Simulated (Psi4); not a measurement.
# UMP3/def2-SVP run of CH2F3Si (SMILES [CH2][Si](F)(F)F), part 2 of 2

Psi4 1.11. Earlier steps stand in the parts before.

## 3. The distorted shape at the same level

Input file input.inp:

```
memory 2200 mb

molecule {
  0 2
  C     -0.785219     0.344281     0.457323
  Si     0.349481    -0.318319    -0.789677
  F     -0.084019     0.121081    -2.240377
  F      0.401981    -1.895419    -0.787277
  F      1.823481     0.183881    -0.542777
  H     -1.824519     0.558781     0.236023
  H     -0.380400     0.593100     1.784100
  symmetry c1
  no_reorient
  no_com
}

set globals {
  reference uhf
  puream true
  e_convergence 1e-09
  d_convergence 1e-08
  scf_type pk
  num_frozen_docc 9
  maxiter 100
  mp_type conv
}

result, w = energy('mp3/def2-SVP', return_wfn=True)
```

The run is started by

```console
$ psi4 input.inp input.out -n 1
```

input.out:

```text
Psi4 1.11 release

   => Loading Basis Set <=

    Name: DEF2-SVP
    Role: ORBITAL
    Keyword: BASIS

         ---------------------------------------------------------
                                   SCF
                              UHF Reference
                        1 Threads,   2098 MiB Core
         ---------------------------------------------------------

  ==> Geometry <==

    Molecular point group: c1
    Full point group: C1

    Geometry (in Angstrom), charge = 0, multiplicity = 2:

       Center              X                  Y                   Z               Mass
    ------------   -----------------  -----------------  -----------------  -----------------
         C           -0.785219000000     0.344281000000     0.457323000000    12.000000000000
         SI           0.349481000000    -0.318319000000    -0.789677000000    27.976926534650
         F           -0.084019000000     0.121081000000    -2.240377000000    18.998403162730
         F            0.401981000000    -1.895419000000    -0.787277000000    18.998403162730
         F            1.823481000000     0.183881000000    -0.542777000000    18.998403162730
         H           -1.824519000000     0.558781000000     0.236023000000     1.007825032230
         H           -0.380400000000     0.593100000000     1.784100000000     1.007825032230

  Running in c1 symmetry.

  Rotational constants: A =      0.13507  B =      0.07446  C =      0.07320 [cm^-1]
  Rotational constants: A =   4049.23761  B =   2232.24425  C =   2194.63047 [MHz]
  Nuclear repulsion =  251.663441561091958

  Charge       = 0
  Multiplicity = 2
  Electrons    = 49
  Nalpha       = 25
  Nbeta        = 24

  ==> Algorithm <==

  SCF Algorithm Type is PK.
  DIIS enabled.
  MOM disabled.
  Fractional occupation disabled.
  Guess Type is SAD.
  Energy threshold   = 1.00e-09
  Density threshold  = 1.00e-08
  Integral threshold = 1.00e-12

  ==> Primary Basis <==

  Basis Set: DEF2-SVP
    Blend: DEF2-SVP
    Number of shells: 38
    Number of basis functions: 84
    Number of Cartesian functions: 89
    Spherical Harmonics?: true
    Max angular momentum: 2

  ==> Integral Setup <==

  Using in-core PK algorithm.
   Calculation information:
      Number of atoms:                   7
      Number of AO shells:              38
      Number of primitives:             76
      Number of atomic orbitals:        89
      Number of basis functions:        84

      Integral cutoff                 1.00e-12
      Number of threads:                 1

  Performing in-core PK
  Using 12748470 doubles for integral storage.
  We computed 241564 shell quartets total.
  Whereas there are 274911 unique shell quartets.

  ==> DiskJK: Disk-Based J/K Matrices <==

    J tasked:                  Yes
    K tasked:                  Yes
    wK tasked:                  No
    Memory [MiB]:             1573
    Schwarz Cutoff:          1E-12

  Minimum eigenvalue in the overlap matrix is 1.3758850177E-02.
  Reciprocal condition number of the overlap matrix is 3.2295582483E-03.
    Using symmetric orthogonalization.

  ==> Pre-Iterations <==

  SCF Guess: Superposition of Atomic Densities via on-the-fly atomic UHF (no occupation information).

   -------------------------
    Irrep   Nso     Nmo
   -------------------------
     A         84      84
   -------------------------
    Total      84      84
   -------------------------

  ==> Iterations <==

                        Total Energy        Delta E     RMS |[F,P]|

   @UHF iter SAD:  -624.76141591949613   -6.24761e+02   0.00000e+00
   @UHF iter   1:  -625.94380132206641   -1.18239e+00   5.65065e-03 ADIIS/DIIS
   @UHF iter   2:  -626.01523574651662   -7.14344e-02   3.18992e-03 ADIIS/DIIS
   @UHF iter   3:  -626.03792301537624   -2.26873e-02   4.15967e-04 ADIIS/DIIS
   @UHF iter   4:  -626.03919627284574   -1.27326e-03   1.56057e-04 ADIIS/DIIS
   @UHF iter   5:  -626.03947340979039   -2.77137e-04   9.88922e-05 DIIS
   @UHF iter   6:  -626.03967348743458   -2.00078e-04   6.07104e-05 DIIS
   @UHF iter   7:  -626.03978482417926   -1.11337e-04   3.24989e-05 DIIS
   @UHF iter   8:  -626.03982481137712   -3.99872e-05   1.34452e-05 DIIS
   @UHF iter   9:  -626.03983023787589   -5.42650e-06   5.23022e-06 DIIS
   @UHF iter  10:  -626.03983070474033   -4.66864e-07   2.25640e-06 DIIS
   @UHF iter  11:  -626.03983076504210   -6.03018e-08   6.50284e-07 DIIS
   @UHF iter  12:  -626.03983077006239   -5.02030e-09   1.88696e-07 DIIS
   @UHF iter  13:  -626.03983077047440   -4.12001e-10   6.11549e-08 DIIS
   @UHF iter  14:  -626.03983077051407   -3.96767e-11   2.60413e-08 DIIS
   @UHF iter  15:  -626.03983077051987   -5.79803e-12   1.10829e-08 DIIS
   @UHF iter  16:  -626.03983077052123   -1.36424e-12   3.52317e-09 DIIS
  Energy and wave function converged.

  ==> Post-Iterations <==

   @Spin Contamination Metric:   2.477455036E-02
   @S^2 Expected:                7.500000000E-01
   @S^2 Observed:                7.747745504E-01
   @S   Expected:                5.000000000E-01
   @S   Observed:                5.000000000E-01

    Orbital Energies [Eh]
    ---------------------

    Alpha Occupied:

       1A    -68.895813     2A    -26.307452     3A    -26.304797
       4A    -26.304224     5A    -11.304139     6A     -6.251776
       7A     -4.365449     8A     -4.365430     9A     -4.362329
      10A     -1.613675    11A     -1.583493    12A     -1.581225
      13A     -0.964089    14A     -0.813577    15A     -0.748964
      16A     -0.748208    17A     -0.720920    18A     -0.696979
      19A     -0.695975    20A     -0.669758    21A     -0.668097
      22A     -0.651471    23A     -0.589054    24A     -0.530581
      25A     -0.444541

    Alpha Virtual:

      26A      0.125712    27A      0.187904    28A      0.229167
      29A      0.255083    30A      0.264862    31A      0.325709
      32A      0.413559    33A      0.565994    34A      0.580290
      35A      0.592685    36A      0.620370    37A      0.647212
      38A      0.686941    39A      0.725143    40A      0.745038
      41A      0.751745    42A      0.881852    43A      0.940097
      44A      1.054112    45A      1.084749    46A      1.105604
      47A      1.427514    48A      1.466947    49A      1.473652
      50A      1.502323    51A      1.510596    52A      1.537849
      53A      1.544820    54A      1.651756    55A      1.664124
      56A      1.681532    57A      1.724481    58A      1.747562
      59A      1.833849    60A      1.976709    61A      1.981320
      62A      2.065972    63A      2.140869    64A      2.155392
      65A      2.172828    66A      2.395247    67A      2.512253
      68A      2.758368    69A      3.162692    70A      3.371256
      71A      3.408923    72A      3.410342    73A      3.417517
      74A      3.418833    75A      3.419068    76A      3.427214
      77A      3.465536    78A      3.473596    79A      3.611435
      80A      3.700531    81A      3.711970    82A      3.846118
      83A      4.016774    84A      4.023722

    Beta Occupied:

       1A    -68.896308     2A    -26.307273     3A    -26.304675
       4A    -26.303551     5A    -11.277767     6A     -6.252599
       7A     -4.365744     8A     -4.365287     9A     -4.363792
      10A     -1.612867    11A     -1.583012    12A     -1.579942
      13A     -0.878871    14A     -0.802694    15A     -0.748791
      16A     -0.745544    17A     -0.714879    18A     -0.695429
      19A     -0.693953    20A     -0.669010    21A     -0.665161
      22A     -0.650464    23A     -0.568750    24A     -0.516529

    Beta Virtual:

      25A      0.059413    26A      0.140417    27A      0.193309
      28A      0.235079    29A      0.261116    30A      0.306625
      31A      0.332049    32A      0.427350    33A      0.577796
      34A      0.583285    35A      0.595322    36A      0.616265
      37A      0.648799    38A      0.739252    39A      0.759759
      40A      0.784022    41A      0.816882    42A      0.902390
      43A      0.946518    44A      1.058463    45A      1.088112
      46A      1.122748    47A      1.453845    48A      1.468118
      49A      1.484004    50A      1.504512    51A      1.515785
      52A      1.538457    53A      1.545329    54A      1.658586
      55A      1.667061    56A      1.687711    57A      1.740110
      58A      1.749874    59A      1.830244    60A      1.978100
      61A      1.981678    62A      2.073434    63A      2.143407
      64A      2.214040    65A      2.222025    66A      2.449517
      67A      2.541155    68A      2.775503    69A      3.175230
      70A      3.371517    71A      3.409299    72A      3.410749
      73A      3.417991    74A      3.419339    75A      3.419568
      76A      3.427851    77A      3.466691    78A      3.474282
      79A      3.611843    80A      3.701431    81A      3.712688
      82A      3.846610    83A      4.017589    84A      4.023954

    Final Occupation by Irrep:
              A
    DOCC [    24 ]
    SOCC [     1 ]
    NA   [    25 ]
    NB   [    24 ]

  @UHF Final Energy:  -626.03983077052123

   => Energetics <=

    Nuclear Repulsion Energy =            251.6634415610919575
    One-Electron Energy =               -1371.6616337359291720
    Two-Electron Energy =                 493.9583614043159514
    Total Energy =                       -626.0398307705212346

  UHF NO Occupations:
  HONO-2 :   23  A 1.9977460
  HONO-1 :   24  A 1.9906103
  HONO-0 :   25  A 1.0000000
  LUNO+0 :   26  A 0.0093897
  LUNO+1 :   27  A 0.0022540
  LUNO+2 :   28  A 0.0007643
  LUNO+3 :   29  A 0.0000216

Computation Completed

Properties will be evaluated at   0.000000,   0.000000,   0.000000 [a0]

Properties computed using the SCF density matrix

 Multipole Moments:

 ------------------------------------------------------------------------------------
     Multipole            Electronic (a.u.)      Nuclear  (a.u.)        Total (a.u.)
 ------------------------------------------------------------------------------------

 L = 1.  Multiply by 2.5417464519 to convert [e a0] to [Debye]
 Dipole X            :        -33.2455806           32.5968081           -0.6487724
 Dipole Y            :         29.7554772          -29.3909331            0.3645441
 Dipole Z            :         73.2893547          -72.6132857            0.6760690
 Magnitude           :                                                    1.0054190

 ------------------------------------------------------------------------------------

	total time  =          2 seconds =       0.03 minutes
 MINTS: Wrapper to libmints.

   Calculation information:
      Number of threads:                 1
      Number of atoms:                   7
      Number of AO shells:              38
      Number of SO shells:              38
      Number of primitives:             76
      Number of atomic orbitals:        89
      Number of basis functions:        84

      Number of irreps:                  1
      Integral cutoff                 1.00e-12
      Number of functions per irrep: [  84 ]

 OEINTS: Overlap, kinetic, potential, dipole, and quadrupole integrals
         stored in file 35.

      Computing two-electron integrals...done
      Computed 5576584 non-zero two-electron integrals.
        Stored in file 33.

  Module OCC Options:
  ----------------------------------------------------------------------------
  ACTIVE                        => (empty)
  BASIS_RELATIVISTIC            => (empty)
  BENCH                         => (empty)
  CACHELEVEL                    => (empty)
  CCL_ENERGY                    => (empty)
  CC_MAXITER                    => (empty)
  CC_TYPE                       => (empty)
  CEPA_OS_SCALE                 => (empty)
  CEPA_SOS_SCALE                => (empty)
  CEPA_SS_SCALE                 => (empty)
  CEPA_TYPE                     => (empty)
  CI_TYPE                       => (empty)
  CUBEPROP_BASIS_FUNCTIONS      => (empty)
  CUBEPROP_FILEPATH             => (empty)
  CUBEPROP_ISOCONTOUR_THRESHOLD => (empty)
  CUBEPROP_ORBITALS             => (empty)
  CUBEPROP_TASKS                => (empty)
  CUBIC_BASIS_TOLERANCE         => (empty)
  CUBIC_BLOCK_MAX_POINTS        => (empty)
  CUBIC_GRID_OVERAGE            => (empty)
  CUBIC_GRID_SPACING            => (empty)
  CUTOFF                        => (empty)
  DDX                           => (empty)
  DEBUG                         => (empty)
  DERTYPE                       => (empty)
  DF_BASIS_CC                   => (empty)
  DIE_IF_NOT_CONVERGED          => (empty)
  DIIS_MAX_VECS                 => (empty)
  DIIS_MIN_VECS                 => (empty)
  DKH_ORDER                     => (empty)
  DOCC                          => (empty)
  DO_DIIS                       => (empty)
  DO_LEVEL_SHIFT                => (empty)
  DO_SCS                        => (empty)
  DO_SOS                        => (empty)
  E3_SCALE                      => (empty)
  EA_POLES                      => (empty)
  EKT_EA                        => (empty)
  EKT_IP                        => (empty)
  EP_EA_POLES                   => (empty)
  EP_IP_POLES                   => (empty)
  EP_MAXITER                    => (empty)
  EXTERNAL_POTENTIAL_SYMMETRY   => (empty)
  E_CONVERGENCE                 => 1e-09           !
  FREEZE_CORE                   => (empty)
  FREEZE_CORE_POLICY            => (empty)
  FROZEN_DOCC                   => (empty)
  FROZEN_UOCC                   => (empty)
  INTEGRAL_PACKAGE              => (empty)
  IP_POLES                      => (empty)
  LEVEL_SHIFT                   => (empty)
  LITERAL_CFOUR                 => (empty)
  LS_THC_BASIS_TOLERANCE        => (empty)
  LS_THC_DF                     => (empty)
  LS_THC_PRUNING_SCHEME         => (empty)
  LS_THC_RADIAL_POINTS          => (empty)
  LS_THC_SPHERICAL_POINTS       => (empty)
  LS_THC_S_EPSILON              => (empty)
  LS_THC_WEIGHTS_TOLERANCE      => (empty)
  MAT_NUM_COLUMN_PRINT          => (empty)
  MAX_MOGRAD_CONVERGENCE        => (empty)
  MAX_RADIAL_MOMENT             => (empty)
  MBIS_D_CONVERGENCE            => (empty)
  MBIS_MAXITER                  => (empty)
  MBIS_PRUNING_SCHEME           => (empty)
  MBIS_RADIAL_POINTS            => (empty)
  MBIS_SPHERICAL_POINTS         => (empty)
  MOGRAD_DAMPING                => (empty)
  MOLDEN_WITH_VIRTUAL           => (empty)
  MO_MAXITER                    => (empty)
  MO_READ                       => (empty)
  MO_STEP_MAX                   => (empty)
  MO_WRITE                      => (empty)
  MP2_OS_SCALE                  => (empty)
  MP2_SOS_SCALE                 => (empty)
  MP2_SOS_SCALE2                => (empty)
  MP2_SS_SCALE                  => (empty)
  MP2_TYPE                      => (empty)
  MP_TYPE                       => CONV            !
  NAT_ORBS                      => (empty)
  NUM_FROZEN_DOCC               => 9               !
  NUM_FROZEN_UOCC               => (empty)
  NUM_GPUS                      => (empty)
  OCC_ORBS_PRINT                => (empty)
  OEPROP                        => (empty)
  OPT_METHOD                    => (empty)
  ORBITAL_OPTIMIZER_PACKAGE     => (empty)
  ORB_OPT                       => FALSE           !
  ORB_RESP_SOLVER               => (empty)
  ORTH_TYPE                     => (empty)
  OS_SCALE                      => (empty)
  PARENT_SYMMETRY               => (empty)
  PCG_BETA_TYPE                 => (empty)
  PCG_CONVERGENCE               => (empty)
  PCG_MAXITER                   => (empty)
  PCM                           => (empty)
  PE                            => (empty)
  PRINT                         => (empty)
  PRINT_NOONS                   => (empty)
  PROPERTIES                    => (empty)
  PROPERTIES_ORIGIN             => (empty)
  PUREAM                        => TRUE            !
  QC_MODULE                     => (empty)
  RAS1                          => (empty)
  RAS2                          => (empty)
  RAS3                          => (empty)
  RAS4                          => (empty)
  RELATIVISTIC                  => (empty)
  RELAXED                       => (empty)
  REMP_A                        => (empty)
  RESTRICTED_DOCC               => (empty)
  RESTRICTED_UOCC               => (empty)
  RMS_MOGRAD_CONVERGENCE        => (empty)
  R_CONVERGENCE                 => (empty)
  SCF_TYPE                      => PK              !
  SCREENING                     => (empty)
  SCS_TYPE                      => (empty)
  SOCC                          => (empty)
  SOS_TYPE                      => (empty)
  SPIN_SCALE_TYPE               => NONE            !
  SS_SCALE                      => (empty)
  SYMMETRIZE                    => (empty)
  TPDM_ABCD_TYPE                => (empty)
  WFN                           => (empty)
  WFN_TYPE                      => OMP3            !
  WRITER_FILE_LABEL             => (empty)
  ZORA_BASIS_TOLERANCE          => (empty)
  ZORA_NR_DEBUG                 => (empty)
  ZORA_PRUNING_SCHEME           => (empty)
  ZORA_RADIAL_POINTS            => (empty)
  ZORA_SPHERICAL_POINTS         => (empty)

 ==============================================================================
 ==============================================================================
 ==============================================================================

                             MP3

 ==============================================================================
 ==============================================================================
 ==============================================================================

	MO spaces per irreps...

	IRREP   FC   AOCC  BOCC  AVIR    BVIR  FV
	==========================================
	   A     9    16    15    59     60     0
	==========================================

	Computing MP2 energy using SCF MOs (Canonical MP2)...
	==============================================================================
	Nuclear Repulsion Energy (a.u.)    :   251.66344156109196
	SCF Energy (a.u.)                  :  -626.03983077052123
	REF Energy (a.u.)                  :  -626.03983077052123
	Alpha-Alpha Contribution (a.u.)    :    -0.10701811068263
	Alpha-Beta Contribution (a.u.)     :    -0.55239755418626
	Beta-Beta Contribution (a.u.)      :    -0.09478074584429
	Scaled_SS Correlation Energy (a.u.):    -0.06726628550897
	Scaled_OS Correlation Energy (a.u.):    -0.66287706502351
	SCS-MP2 Total Energy (a.u.)        :  -626.76997412105368
	SOS-MP2 Total Energy (a.u.)        :  -626.75794759096334
	SCSN-MP2 Total Energy (a.u.)       :  -626.39499675800869
	SCS-MP2-VDW Total Energy (a.u.)    :  -626.84779906814310
	SOS-PI-MP2 Total Energy (a.u.)     :  -626.81318734638205
	MP2 Correlation Energy (a.u.)      :    -0.75419641071317
	MP2 Total Energy (a.u.)            :  -626.79402718123436
	==============================================================================

	Computing MP3 energy using SCF MOs (Canonical MP3)...
	==============================================================================
	Nuclear Repulsion Energy (a.u.)    :   251.66344156109196
	SCF Energy (a.u.)                  :  -626.03983077052123
	REF Energy (a.u.)                  :  -626.03983077052123
	Alpha-Alpha Contribution (a.u.)    :    -0.09928861237494
	Alpha-Beta Contribution (a.u.)     :    -0.58200570528650
	Beta-Beta Contribution (a.u.)      :    -0.08625224422986
	MP2.5 Correlation Energy (a.u.)    :    -0.76087148630222
	MP2.5 Total Energy (a.u.)          :  -626.80070225682346
	SCS-MP3 Total Energy (a.u.)        :  -626.77331165884823
	3rd Order Energy (a.u.)            :    -0.01335015117820
	MP3 Correlation Energy (a.u.)      :    -0.76754656189130
	MP3 Total Energy (a.u.)            :  -626.80737733241256
	==============================================================================

	total time  =          6 seconds =       0.10 minutes

    Psi4 run time: 0:00:08.30
```

It took 9.3 s on 1 thread of Intel Xeon 6975P-C (Granite Rapids), shared host; peak memory 0.49 GiB.

## 4. What came out

What follows sums up all 2 parts.

At UMP3/def2-SVP, 9 core orbitals frozen:

| quantity | value |
| --- | --- |
| first shape: total energy | -626.84722 Eh |
| first shape: HOMO energy (Hartree–Fock orbitals) (highest over α and β) | -11.95 eV |
| first shape: LUMO energy (Hartree–Fock orbitals) (lowest over α and β) | 1.60 eV |
| first shape: correlation energy (9 core orbitals frozen) | -764.5 mEh |
| first shape: ⟨S²⟩ of the reference determinant | 0.759 |
| distorted shape: total energy | -626.80738 Eh |
| distorted shape: HOMO energy (Hartree–Fock orbitals) (highest over α and β) | -12.10 eV |
| distorted shape: LUMO energy (Hartree–Fock orbitals) (lowest over α and β) | 1.62 eV |
| distorted shape: correlation energy (9 core orbitals frozen) | -767.5 mEh |
| distorted shape: ⟨S²⟩ of the reference determinant | 0.775 |
| energy change with the C1–H7 bond stretched from 1.084 to 1.409 Å | 1.084 eV |

In words: With the C1–H7 bond stretched from 1.084 to 1.409 Å the energy rises by 1.08 eV (105 kJ/mol). The first shape isn't relaxed at this level, so the change isn't measured from a minimum.
